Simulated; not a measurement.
# CoTe: the cost of one run

Program: an electronic-structure code. Level of theory: DFT PBE+U (U_eff = 3.3 eV on Co 3d), scalar-relativistic, plane waves, PAW. These are calculated values, not measurements.

The COD entry's cell or inner coordinates are ideal or old and differ from later refinements, so a difference from it is no clean test against experiment.

### 1 The system as given

Symmetry: P6_3/mmc, No. 194, hexagonal system. The conventional cell has a = 3.886 Å, b = 3.886 Å, c = 5.360 Å, α = 90.00°, β = 90.00°, γ = 120.00°. Co (site symmetry -3m) is surrounded by 6 Te at 2.61 Å and 2 Co at 2.68 Å. Around Te (site symmetry -6m2) lie 6 Co at 2.61 Å.

Structure file:

```
CELL_PARAMETERS angstrom
3.88600 0.00000 0.00000
-1.94300 3.36537 0.00000
0.00000 0.00000 5.36000
ATOMIC_POSITIONS crystal
Co 0.00000 0.00000 0.00000
Co 0.00000 0.00000 0.50000
Te 0.33333 0.66667 0.25000
Te 0.66667 0.33333 0.75000
```

The moments start at Co 3.00 μB.

### 2 First run, at the start cell

File input.yaml:

```yaml
crystal:
  lattice:
    - [3.886, 0.0, 0.0]
    - [-1.943, 3.3653747191, 0.0]
    - [0.0, 0.0, 5.36]
  atoms:
    - { symbol: Co, position: [0.0, 0.0, 0.0], spin: 3.0 }
    - { symbol: Co, position: [0.0, 0.0, 0.5], spin: 3.0 }
    - { symbol: Te, position: [0.3333333333, 0.6666666667, 0.25] }
    - { symbol: Te, position: [0.6666666667, 0.3333333333, 0.75] }
basis:
  ecutwfc: 420
  ecutrho_ratio: 4
kpoints:
  mp_grid: { grid: [4, 4, 3] }
hamiltonian:
  xc: pbe
  hubbard: { sites: [{ species: Co, l: d, u_eff: 3.3 }] }
scf:
  occupations: { method: gaussian, width: 0.05 }
output:
  forces: true
  stress: true
  eigenvalues: true
  populations: true
  hubbard: { sites: [{ species: Co, l: d }] }
magnetization:
  spin_polarized: true
```

The run is started by

```
> dft run input.yaml --threads 4 --pin off --max-ram 10240MiB --backend cpu --events-out ev --progress --plain --runs-dir out
```

What time and memory should one allow on 4 threads of Intel Xeon Platinum 8488C (Sapphire Rapids), shared host?

About 14 s, with a peak of 0.68 GiB.
